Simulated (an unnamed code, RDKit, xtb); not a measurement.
# CHF2GaSi+: a search for the lowest isomer

Only the formula CHF2GaSi+ is given (charge +1, odd number of electrons). Aim: find the structure of lowest free energy at 298.15 K, then its properties.

The funnel: GFN2-xTB relaxations, single points with a density functional, relaxations at PBE0-D3(BJ)/def2-SVP, harmonic vibrations, and a last energy at a higher level. All values are calculated.

5 further runs of the same task are left out: 5 set aside as unsound or not needed.

## Step 1: Possible bonding patterns

A program enumerates the bonding patterns with one Lewis structure each (two rings at most, one unusual centre or charged pair), with their diastereomers. O–O, O–halogen and N–halogen bonds and N–N–N chains are not drawn. That gives 35 candidates.

c071 F[C]1[Ga+][Si@@H]1F; c075 F[C](F)[SiH+][Ga]; c089 F/[Si+]=[C]/[GaH][F]; c126 F[C]1[SiH+][Ga]1[F]; c179 [CH]=[Si+][Ga]([F])[F]; c211 F/[Si+]=[CH]\[Ga][F]; c216 F/[Si+]=[C](/F)[GaH]; c268 [F][Ga]([F])[C]=[SiH+]; c303 F/[C]=[Si+]/[GaH][F]; c323 F/[C]=[Si](\F)[GaH+]; c357 F[C]1(F)[SiH+][Ga]1; c360 F[Si](F)=[C][GaH+]; c381 F[Si+]1[CH][Ga]1[F]; c382 F/C=[Si+]\[Ga][F]; c392 F/[C]=[SiH]/[Ga+][F]; c403 F/C=[Si+]/[Ga][F]; c424 F[SiH+][C](F)[Ga]; c435 F/[Si+]=[CH]/[Ga][F]; c451 F[C](F)[Ga+][SiH]; c458 F/[SiH]=[C]\[Ga+][F]; c500 F/[Si+]=[C](\F)[GaH]; c501 F/[C]=[Si+]\[GaH][F]; c506 F[Si]1(F)[CH][Ga+]1; c556 [CH]=[Si](F)[Ga+][F]; c647 F/[C]=[SiH]\[Ga+][F]; c673 F/[Si+]=[C]\[GaH][F]; c708 [F][Ga][C](F)=[SiH+]; c717 F/[SiH]=[C]/[Ga+][F]; c788 F/[C]=[Si](/F)[GaH+]; c811 F[C]1[GaH][Si+]1F; c864 F[CH][Si+](F)[Ga]; c900 F[C@@H]1[Ga][Si+]1F; c929 F[Si+](F)[CH][Ga]; c933 F[CH][Ga+][Si]F; c946 FC(F)=[Si+][GaH].

Candidates are built by distance geometry, with a force field where one applies, in up to four conformers (letters a to d). 16 starts with atoms placed at random are added, to find patterns that the rules miss.

## Step 2: First filter: tight binding

All 115 starts are relaxed the same way. One of them, c392a (enumerated, embedded by distance geometry), in full:

The input, start.xyz:

```xyz
6
c392a
C      1.261164     1.770681     0.741158
F      1.906876     2.660992    -0.015279
F     -1.118435    -1.348758     4.030967
Ga     0.380846    -0.294422     3.281997
Si     1.900382     1.212576     2.261714
H      2.645874     2.076752     3.113610
```

Started as:

```sh
$ xtb start.xyz --gfn 2 --opt --chrg 1 --uhf 1
```

The log of the run (excerpt; [...] marks lines left out):

```text
* xtb version 6.7.1
[...]
          :  # basis functions                  33          :
[...]
          :  # electrons                        25          :
[...]
          :  Hamiltonian                  GFN2-xTB          :
[...]
          :  net charge                          1          :
          :  unpaired electrons                  1          :
[...]
   *** convergence criteria satisfied after 17 iterations ***
[...]
   *** GEOMETRY OPTIMIZATION CONVERGED AFTER 17 ITERATIONS ***
[...]
   *** convergence criteria satisfied after 3 iterations ***
[...]
         ::                     SUMMARY                     ::
         :::::::::::::::::::::::::::::::::::::::::::::::::::::
         :: total energy             -14.551294089291 Eh    ::
         :: gradient norm              0.000880846826 Eh/a0 ::
         :: HOMO-LUMO gap              1.990484215344 eV    ::
         ::.................................................::
         :: SCC energy               -14.599108641194 Eh    ::
         :: -> isotropic ES            0.142298922499 Eh    ::
         :: -> anisotropic ES         -0.011069540282 Eh    ::
         :: -> anisotropic XC         -0.021137506001 Eh    ::
         :: -> dispersion             -0.003141392971 Eh    ::
         :: repulsion energy           0.047814551903 Eh    ::
         :: add. restraining           0.000000000000 Eh    ::
         :: total charge               1.000000000000 e     ::
         :::::::::::::::::::::::::::::::::::::::::::::::::::::
[...]
        13        1.0000           -0.5828354             -15.8598 (HOMO)
        14                         -0.5096864             -13.8693 (LUMO)
[...]
     #   Z          covCN         q      C6AA      α(0)
     1   6 C        1.670     0.054    30.164     8.906
     2   9 F        0.790    -0.012     9.467     3.635
     3   9 F        0.693    -0.220    11.461     3.997
     4  31 Ga       1.470     0.472   224.913    34.783
     5  14 Si       2.572     0.546   173.307    28.886
     6   1 H        0.909     0.160     1.328     1.803
[...]
     #   Z sym  total        # sym  WBO       # sym  WBO       # sym  WBO
 ---------------------------------------------------------------------------
     1   6 C    3.219 --     5 Si   1.702     2 F    1.288     4 Ga   0.110
                             6 H    0.102
     2   9 F    1.447 --     1 C    1.288     5 Si   0.130
     3   9 F    1.367 --     4 Ga   1.204     5 Si   0.133
     4  31 Ga   1.924 --     3 F    1.204     5 Si   0.544     1 C    0.110
     5  14 Si   3.312 --     1 C    1.702     6 H    0.802     4 Ga   0.544
                             3 F    0.133     2 F    0.130
     6   1 H    0.974 --     5 Si   0.802     1 C    0.102
 ---------------------------------------------------------------------------
[...]
molecular dipole:
                 x           y           z       tot (Debye)
 q only:        3.402       2.743       4.654
   full:        3.687       2.859       4.969      17.323
molecular quadrupole (traceless):
[...]
          | TOTAL ENERGY              -14.551294089291 Eh   |
          | GRADIENT NORM               0.000880846826 Eh/α |
          | HOMO-LUMO GAP               1.990484215344 eV   |
           -------------------------------------------------
[...]
```

## Step 3: The minima found

115 of the 115 relaxations converged; 63 ended on a minimum already found. 52 distinct structures remain, the lowest 22 here:

```tsv
label	start	SMILES after	spin	energy (kcal/mol)	note
c656	random	[CH][Si]([F])[F].[Ga] ‡	doublet	-3.6	fell apart
c506b	drawn	[CH][Si]([F])[F].[Ga] ‡	doublet	-1.1	fell apart
c929a	drawn	[CH][Si]([F])[F].[Ga] ‡	doublet	0.0	loosely bound
c929b	drawn	[CH][Si]([F])[F].[Ga] ‡	doublet	0.0	loosely bound
c827	random and drawn	[F][CH][Si][F].[Ga] ‡	doublet	0.3	fell apart
c382b	drawn	[F][CH][Si]([F])[Ga] ‡	doublet	8.2	bonds changed
c403b	drawn	[F][CH][Si]([F])[Ga] ‡	doublet	10.5	bonds changed
c424b	drawn	[F][C][SiH][F].[Ga] ‡	doublet	16.8	loosely bound
c126b	drawn	[F][C][SiH][F].[Ga] ‡	doublet	20.7	fell apart
c381a	drawn	[CH][Si][F].[F][Ga] ‡	doublet	20.8	fell apart
c382a	drawn	[F][CH][Si][Ga][F] ‡	doublet	21.1	
c708b	drawn and random	[F][C][SiH][F].[Ga] ‡	doublet	21.3	fell apart
c435a	drawn	[CH][Si][F].[F][Ga] ‡	doublet	22.2	loosely bound
c381b	drawn	[CH][Si][F].[F][Ga] ‡	doublet	22.2	loosely bound
c403a	drawn	[F][CH][Si][Ga][F] ‡	doublet	27.4	
c556d	drawn	[CH]=[Si](F)[Ga+][F]	doublet	30.7	
c357a	drawn and random	[F][C]([F])[SiH].[Ga] ‡	doublet	37.4	fell apart
c933a	drawn	F[CH][Ga+][Si]F	doublet	42.2	
c935	random	[F][Ga]([F])[CH][Si] ‡	doublet	42.8	
c075a	drawn	[F][C]([F])[SiH].[Ga] ‡	doublet	43.2	fell apart
c717b	drawn	F/[SiH]=[C]/[Ga+][F]	doublet	46.1	
c717a	drawn	F/[SiH]=[C]/[Ga+][F]	doublet	46.2
```

‡ marks the bonded skeleton alone, with all bonds drawn single: no Lewis structure was assigned that passes a check against the bond lengths.

GFN2-xTB has no spin polarisation, so it can't rank spin states and is rough for open shells.

## Step 4: Single points on the low minima

A choice of the minima (the low ones first, few conformers of a pattern, up to a cap) and the lowest that fell apart get a single point at r2SCAN-D4/def2-SVP on the tight-binding geometry, and one at HF/STO-3G for comparison. The first, c929a:

The input, input.yaml:

```yaml
crystal:
  periodic: [false, false, false]
  atoms:
    - symbol: C
      position_ang: [0.876080, -0.438435, 0.766921]
    - symbol: F
      position_ang: [-0.466823, 1.740043, 2.093992]
    - symbol: F
      position_ang: [1.645532, 2.599152, 1.278703]
    - symbol: Ga
      position_ang: [-0.689119, -2.432870, 0.957506]
    - symbol: Si
      position_ang: [0.809027, 1.268520, 1.306857]
    - symbol: H
      position_ang: [1.789832, -0.708050, 0.225586]
basis:
  gaussian: {orbitals: def2-SVP}
total_charge: 1
magnetization: {spin_polarized: true, initial_magnetization: 1}
hamiltonian: {xc: {name: r2SCAN}, dispersion: d4}
scf: {lower_state_search: "off"}
output: {orbitals: {seedname: orbitals}}
```

Started as:

```sh
$ dft run input.yaml --threads 2 --pin off --max-ram 4350MiB --events-out events.jsonl --progress --plain --runs-dir runs
```

The log of the run (excerpt; [...] marks lines left out):

```text
Warning: RAYON_NUM_THREADS=2 ignored (pool sized by the plan → 2); use --threads N
Functional definition: r2SCAN
  name "r2SCAN"
[...]
1063 factors; their error is unknown
[...]
mean field -66717.27722211 eV, -2451.8147153176 hartree, gradient 4.3e-6 eV, S^2 0.756590; 0 other end points of the search recorded, 0 dependent functions left out
reference -66717.27723653 eV, -2451.8147158478 hartree; 35, 34 occupied and 62, 63 virtual orbitals, 1063 factors
Total energy: -66717.31199047 eV, -2451.8159930313 hartree
Checks for a lower state left out: stability, starts, cluster_reference, orbital_swaps, neighbouring_geometries, increment
```

Run time: 1.8 s. Hardware: 2 threads of Intel Xeon 6975P-C (Granite Rapids), shared host.

Relative energies in kcal/mol, each column from its lowest structure that stays in one piece:

```tsv
label	SMILES	spin	GFN2-xTB	HF/STO-3G	r2SCAN-D4/def2-SVP
c929a	[CH][Si]([F])[F].[Ga] ‡	doublet	0.0	2.2	0.0
c929b	[CH][Si]([F])[F].[Ga] ‡	doublet	0.0	2.4	0.1
c382b	[F][CH][Si]([F])[Ga] ‡	doublet	8.2	1.0	22.6
c403b	[F][CH][Si]([F])[Ga] ‡	doublet	10.5	0.0	22.6
c656	[CH][Si]([F])[F].[Ga] ‡	doublet	-3.6	49.4	27.9
c382a	[F][CH][Si][Ga][F] ‡	doublet	21.1	9.6	49.2
c424b	[F][C][SiH][F].[Ga] ‡	doublet	16.8	37.2	52.4
c435a	[CH][Si][F].[F][Ga] ‡	doublet	22.2	93.4	66.8
c381b	[CH][Si][F].[F][Ga] ‡	doublet	22.2	94.5	67.2
```

‡ marks the bonded skeleton alone, with all bonds drawn single: no Lewis structure was assigned that passes a check against the bond lengths.

## Step 5: A second chance for lost patterns

Some ordinary bonding patterns rearranged or fell apart under GFN2-xTB. Their starts are relaxed at r2SCAN-D4/def2-SVP instead (label ending in r). The first, c071ar:

The input, input.yaml:

```yaml
crystal:
  periodic: [false, false, false]
  atoms:
    - {symbol: C, position_ang: [0.795288, 1.294165, 1.233278]}
    - {symbol: F, position_ang: [0.651977, 2.660379, 1.073657]}
    - {symbol: F, position_ang: [0.240261, -0.427229, 3.558909]}
    - {symbol: Ga, position_ang: [2.171199, 0.115999, 0.804074]}
    - {symbol: Si, position_ang: [1.296433, 0.655816, 2.931836]}
    - {symbol: H, position_ang: [1.826877, 1.684773, 3.780616]}
basis:
  gaussian: {orbitals: def2-SVP}
total_charge: 1
magnetization: {spin_polarized: true, initial_magnetization: 1}
hamiltonian: {xc: r2scan, dispersion: d4}
relax: {f_tol: 0.01}
output: {orbitals: {seedname: orbitals}}
```

Started as:

```sh
$ dft run input.yaml --threads 2 --pin off --max-ram 4350MiB --events-out events.jsonl --progress --plain --runs-dir runs
```

The log of the run (excerpt; [...] marks lines left out):

```text
Warning: RAYON_NUM_THREADS=2 ignored (pool sized by the plan → 2); use --threads N
[...]
[... 2 set-up lines as earlier in the session ...]
[...]
1063 factors; their error is unknown
[...]
mean field -66714.12488197 eV, -2451.6988689544 hartree, gradient 2.0e-5 eV, S^2 0.794684; 5 other end points of the search recorded, 0 dependent functions left out
[...]
reference -66714.12489456 eV, -2451.6988694171 hartree; 35, 34 occupied and 62, 63 virtual orbitals, 1063 factors
relax step   1: F+E_penalty+E_count = -66714.15449838 eV  Δ(F+E_penalty+E_count) = +0.000e0 eV  max|allowed force component| = 4.173e0 eV/Å  Δτ_max = 0.0000 Å  (98 SCF iters, accepted)
[...]
relax step   5: F+E_penalty+E_count = -66715.28457330 eV  Δ(F+E_penalty+E_count) = -1.829e-1 eV  max|allowed force component| = 8.794e-1 eV/Å  Δτ_max = 0.1951 Å  (51 SCF iters, accepted)
[...]
1063 factors; their error is unknown
[...]
mean field -66715.51706699 eV, -2451.7500308101 hartree, gradient 4.2e-5 eV, S^2 0.774798; 6 other end points of the search recorded, 0 dependent functions left out
[...]
reference -66715.51708061 eV, -2451.7500313107 hartree; 35, 34 occupied and 62, 63 virtual orbitals, 1063 factors
Total energy: -66715.55265403 eV, -2451.7513386099 hartree
Atom 0 at     1.118604     1.492647     1.438199 Å, force    -0.000204    -0.001072    -0.001971 eV/Å
Atom 1 at     1.260588     2.599011     0.773727 Å, force     0.000063    -0.000146     0.001060 eV/Å
Atom 2 at     1.280487    -0.517919     3.157043 Å, force    -0.000049     0.001390    -0.000280 eV/Å
Atom 3 at     1.208405    -0.399427     0.448641 Å, force     0.000006     0.000569     0.000479 eV/Å
Atom 4 at     1.330225     1.110048     3.162241 Å, force     0.000101    -0.000679     0.000694 eV/Å
Atom 5 at     0.783727     1.699542     4.402519 Å, force     0.000081    -0.000062     0.000018 eV/Å
Dipole moment:     0.007069     0.082578     0.249999 e Å
```

Wall time 66 s (2 threads of Intel Xeon 6975P-C (Granite Rapids), shared host).

Energies at r2SCAN-D4/def2-SVP after that relaxation, from the lowest structure of the screen (which was not relaxed at this level):

```tsv
label	SMILES	spin	energy (kcal/mol)
c071ar	F[SiH+][C](F)[Ga]	doublet	40.6
c126ar	F[C]1[SiH+][Ga]1[F]	doublet	69.3
c211ar	F/[Si+]=[CH]\[Ga][F]	doublet	13.3
c357ar	[F][C]([F])[SiH].[Ga] ‡	doublet	51.2
```

‡ marks the bonded skeleton alone, with all bonds drawn single: no Lewis structure was assigned that passes a check against the bond lengths.

## Step 6: Refinement at PBE0-D3(BJ)/def2-SVP

3 candidates are relaxed at PBE0-D3(BJ)/def2-SVP (chosen among the lowest in one piece). The first, c929a:

The input, input.yaml:

```yaml
crystal:
  periodic: [false, false, false]
  atoms:
    - {symbol: C, position_ang: [0.876080, -0.438435, 0.766921]}
    - {symbol: F, position_ang: [-0.466823, 1.740043, 2.093992]}
    - {symbol: F, position_ang: [1.645532, 2.599152, 1.278703]}
    - {symbol: Ga, position_ang: [-0.689119, -2.432870, 0.957506]}
    - {symbol: Si, position_ang: [0.809027, 1.268520, 1.306857]}
    - {symbol: H, position_ang: [1.789832, -0.708050, 0.225586]}
basis:
  gaussian:
    orbitals: def2-SVP
relax:
  f_tol: 0.003
hamiltonian:
  xc: {name: PBE0}
  dispersion: d3bj
magnetization:
  spin_polarized: true
  initial_magnetization: 1
total_charge: 1
```

Started as:

```sh
$ dft run input.yaml --threads 2 --pin off --max-ram 4350MiB --events-out events.jsonl --progress --plain --runs-dir runs
```

The log of the run:

```text
Warning: RAYON_NUM_THREADS=2 ignored (pool sized by the plan → 2); use --threads N
The last accepted step is kept in runs//last_step.txt (removed where the run ends without a failure and the disk answers)
Functional definition: PBE0
  name "PBE0"
  parameter a = 0.25
  parameter kappa = 0.804
  parameter beta = 0.06672455060314922
  exchange = (1 - a)*pbe_x(kappa = kappa, mu = beta*pi^2/3) + a*exact_x
  correlation = pbe_c(beta = beta)
995 factors; integrals over basis functions are off by at most 3.2e-4 eV
mean field evaluation 1: about -66681.6883 eV, gradient 6.7e1 eV
mean field evaluation 2: about -66491.5129 eV, gradient 1.4e2 eV
mean field evaluation 4: about -66703.3780 eV, gradient 1.4e1 eV
mean field evaluation 8: about -66704.4711 eV, gradient 4.0e-1 eV
mean field evaluation 16: about -66704.4765 eV, gradient 1.1e-3 eV
mean field evaluation 32: about -66703.8711 eV, gradient 4.4e0 eV
mean field -66704.47651001 eV, -2451.3442978246 hartree, gradient 2.0e-5 eV, S^2 0.753954; 2 other end points of the search recorded, 0 dependent functions left out
the calculation of the forces begins
reference -66704.47653856 eV, -2451.3442988740 hartree; 35, 34 occupied and 62, 63 virtual orbitals, 995 factors
relax step   1: F+E_penalty+E_count = -66704.61331799 eV  Δ(F+E_penalty+E_count) = +0.000e0 eV  max|allowed force component| = 7.435e-1 eV/Å  Δτ_max = 0.0000 Å  (59 SCF iters, accepted)
these checks for a lower state are left out or cut short: starts, cluster_reference, orbital_swaps, neighbouring_geometries, increment
995 factors; integrals over basis functions are off by at most 3.3e-4 eV
mean field -66704.63229947 eV, -2451.3500229817 hartree, gradient 1.7e-5 eV, S^2 0.753702; 0 other end points of the search recorded, 0 dependent functions left out
the calculation of the forces begins
reference -66704.63232727 eV, -2451.3500240036 hartree; 35, 34 occupied and 62, 63 virtual orbitals, 995 factors
relax step   2: F+E_penalty+E_count = -66704.77045618 eV  Δ(F+E_penalty+E_count) = -1.571e-1 eV  max|allowed force component| = 4.211e-1 eV/Å  Δτ_max = 0.1948 Å  (42 SCF iters, accepted)
these checks for a lower state are left out or cut short: starts, cluster_reference, orbital_swaps, neighbouring_geometries, increment
995 factors; integrals over basis functions are off by at most 3.5e-4 eV
mean field -66704.66784756 eV, -2451.3513293499 hartree, gradient 1.2e-5 eV, S^2 0.753629; 0 other end points of the search recorded, 0 dependent functions left out
the calculation of the forces begins
reference -66704.66787509 eV, -2451.3513303618 hartree; 35, 34 occupied and 62, 63 virtual orbitals, 995 factors
relax step   3: F+E_penalty+E_count = -66704.80740420 eV  Δ(F+E_penalty+E_count) = -3.695e-2 eV  max|allowed force component| = 4.841e-1 eV/Å  Δτ_max = 0.0739 Å  (47 SCF iters, accepted)
[... from here on, the SCF cycles and remarks between the steps are left out ...]
relax step   4: F+E_penalty+E_count = -66704.80328988 eV  Δ(F+E_penalty+E_count) = +4.114e-3 eV  max|allowed force component| = 1.129e0 eV/Å  Δτ_max = 0.1761 Å  (52 SCF iters, rejected (line search))
relax step   5: F+E_penalty+E_count = -66704.83668996 eV  Δ(F+E_penalty+E_count) = -2.929e-2 eV  max|allowed force component| = 1.751e-1 eV/Å  Δτ_max = 0.0846 Å  (51 SCF iters, accepted)
relax step   6: F+E_penalty+E_count = -66704.85658289 eV  Δ(F+E_penalty+E_count) = -1.989e-2 eV  max|allowed force component| = 4.557e-1 eV/Å  Δτ_max = 0.0976 Å  (48 SCF iters, accepted)
relax step   7: F+E_penalty+E_count = -66704.87188986 eV  Δ(F+E_penalty+E_count) = -1.531e-2 eV  max|allowed force component| = 6.682e-1 eV/Å  Δτ_max = 0.1200 Å  (47 SCF iters, accepted)
relax step   8: F+E_penalty+E_count = -66704.90226295 eV  Δ(F+E_penalty+E_count) = -3.037e-2 eV  max|allowed force component| = 7.969e-1 eV/Å  Δτ_max = 0.0372 Å  (42 SCF iters, accepted)
relax step   9: F+E_penalty+E_count = -66705.01673250 eV  Δ(F+E_penalty+E_count) = -1.145e-1 eV  max|allowed force component| = 5.649e-1 eV/Å  Δτ_max = 0.1902 Å  (53 SCF iters, accepted)
relax step  10: F+E_penalty+E_count = -66704.82681744 eV  Δ(F+E_penalty+E_count) = +1.899e-1 eV  max|allowed force component| = 2.778e0 eV/Å  Δτ_max = 0.1941 Å  (43 SCF iters, rejected (line search))
relax step  11: F+E_penalty+E_count = -66705.09760616 eV  Δ(F+E_penalty+E_count) = -8.087e-2 eV  max|allowed force component| = 2.996e-1 eV/Å  Δτ_max = 0.0943 Å  (45 SCF iters, accepted)
relax step  12: F+E_penalty+E_count = -66705.13318155 eV  Δ(F+E_penalty+E_count) = -3.558e-2 eV  max|allowed force component| = 7.672e-1 eV/Å  Δτ_max = 0.0977 Å  (40 SCF iters, accepted)
relax step  13: F+E_penalty+E_count = -66705.14671809 eV  Δ(F+E_penalty+E_count) = -1.354e-2 eV  max|allowed force component| = 6.718e-1 eV/Å  Δτ_max = 0.1491 Å  (41 SCF iters, accepted)
relax step  14: F+E_penalty+E_count = -66705.16286164 eV  Δ(F+E_penalty+E_count) = -1.614e-2 eV  max|allowed force component| = 1.106e-1 eV/Å  Δτ_max = 0.0465 Å  (41 SCF iters, accepted)
relax step  15: F+E_penalty+E_count = -66705.16384933 eV  Δ(F+E_penalty+E_count) = -9.877e-4 eV  max|allowed force component| = 8.814e-2 eV/Å  Δτ_max = 0.0151 Å  (38 SCF iters, accepted)
relax step  16: F+E_penalty+E_count = -66705.16381088 eV  Δ(F+E_penalty+E_count) = +3.845e-5 eV  max|allowed force component| = 4.855e-2 eV/Å  Δτ_max = 0.0106 Å  (38 SCF iters, rejected (line search))
relax step  17: F+E_penalty+E_count = -66705.16410215 eV  Δ(F+E_penalty+E_count) = -2.528e-4 eV  max|allowed force component| = 7.662e-3 eV/Å  Δτ_max = 0.0052 Å  (35 SCF iters, accepted)
relax step  18: F+E_penalty+E_count = -66705.16411669 eV  Δ(F+E_penalty+E_count) = -1.455e-5 eV  max|allowed force component| = 5.530e-3 eV/Å  Δτ_max = 0.0040 Å  (32 SCF iters, accepted)
these checks for a lower state are left out or cut short: starts, cluster_reference, orbital_swaps, neighbouring_geometries, increment
995 factors; integrals over basis functions are off by at most 7.5e-4 eV
mean field -66705.02000153 eV, -2451.3642707699 hartree, gradient 2.1e-5 eV, S^2 0.755797; 0 other end points of the search recorded, 0 dependent functions left out
the calculation of the forces begins
reference -66705.02002842 eV, -2451.3642717579 hartree; 35, 34 occupied and 62, 63 virtual orbitals, 995 factors
relax step  19: F+E_penalty+E_count = -66705.16412010 eV  Δ(F+E_penalty+E_count) = -3.405e-6 eV  max|allowed force component| = 2.092e-3 eV/Å  Δτ_max = 0.0007 Å  (29 SCF iters, accepted)
995 factors; integrals over basis functions are off by at most 7.5e-4 eV
mean field evaluation 192: about -66705.0200 eV, gradient 2.2e-3 eV
mean field -66705.02000153 eV, -2451.3642707699 hartree, gradient 2.1e-5 eV, S^2 0.755797; 3 other end points of the search recorded, 0 dependent functions left out
the calculation of the forces begins
reference -66705.02002842 eV, -2451.3642717579 hartree; 35, 34 occupied and 62, 63 virtual orbitals, 995 factors
Total energy: -66705.16414699 eV, -2451.3695680176 hartree
Atom 0 at     0.873488    -0.446241     0.760937 Å, force     0.001513    -0.002092    -0.001366 eV/Å
Atom 1 at    -0.623112     1.588103     2.119482 Å, force    -0.000641     0.000432     0.000450 eV/Å
Atom 2 at     1.694457     2.336065     1.203607 Å, force     0.000516     0.000366    -0.000119 eV/Å
Atom 3 at    -0.425281    -1.809003     0.986616 Å, force     0.000130     0.000387     0.000063 eV/Å
Atom 4 at     0.678566     1.143006     1.341437 Å, force    -0.000630     0.000655     0.000471 eV/Å
Atom 5 at     1.766411    -0.783570     0.217487 Å, force    -0.000889     0.000252     0.000501 eV/Å
Dipole moment:    -0.160145    -0.803183    -0.165713 e Å
```

It took 48 s on 2 threads of Intel Xeon 6975P-C (Granite Rapids), shared host.

Energy change by step (eV): 0.0000, -0.1571, -0.1941, -0.1900, -0.2234, -0.2433, -0.2586, -0.2889, -0.4034, -0.2135, -0.4843, -0.5199, -0.5334, -0.5495, -0.5505, -0.5505, -0.5508, -0.5508, -0.5508.

After the run. Bond lengths: C1–Ga4 1.896 Å, C1–Si5 1.703 Å, F2–Si5 1.580 Å, F3–Si5 1.573 Å, C1–H6 1.098 Å. Angles: Ga4–C1–Si5 123.5°, C1–Si5–F2 121.7°, C1–Si5–F3 127.2°, F2–Si5–F3 111.2°, Ga4–C1–H6 113.3°, Si5–C1–H6 123.2°.

[end of part 1 of 2]
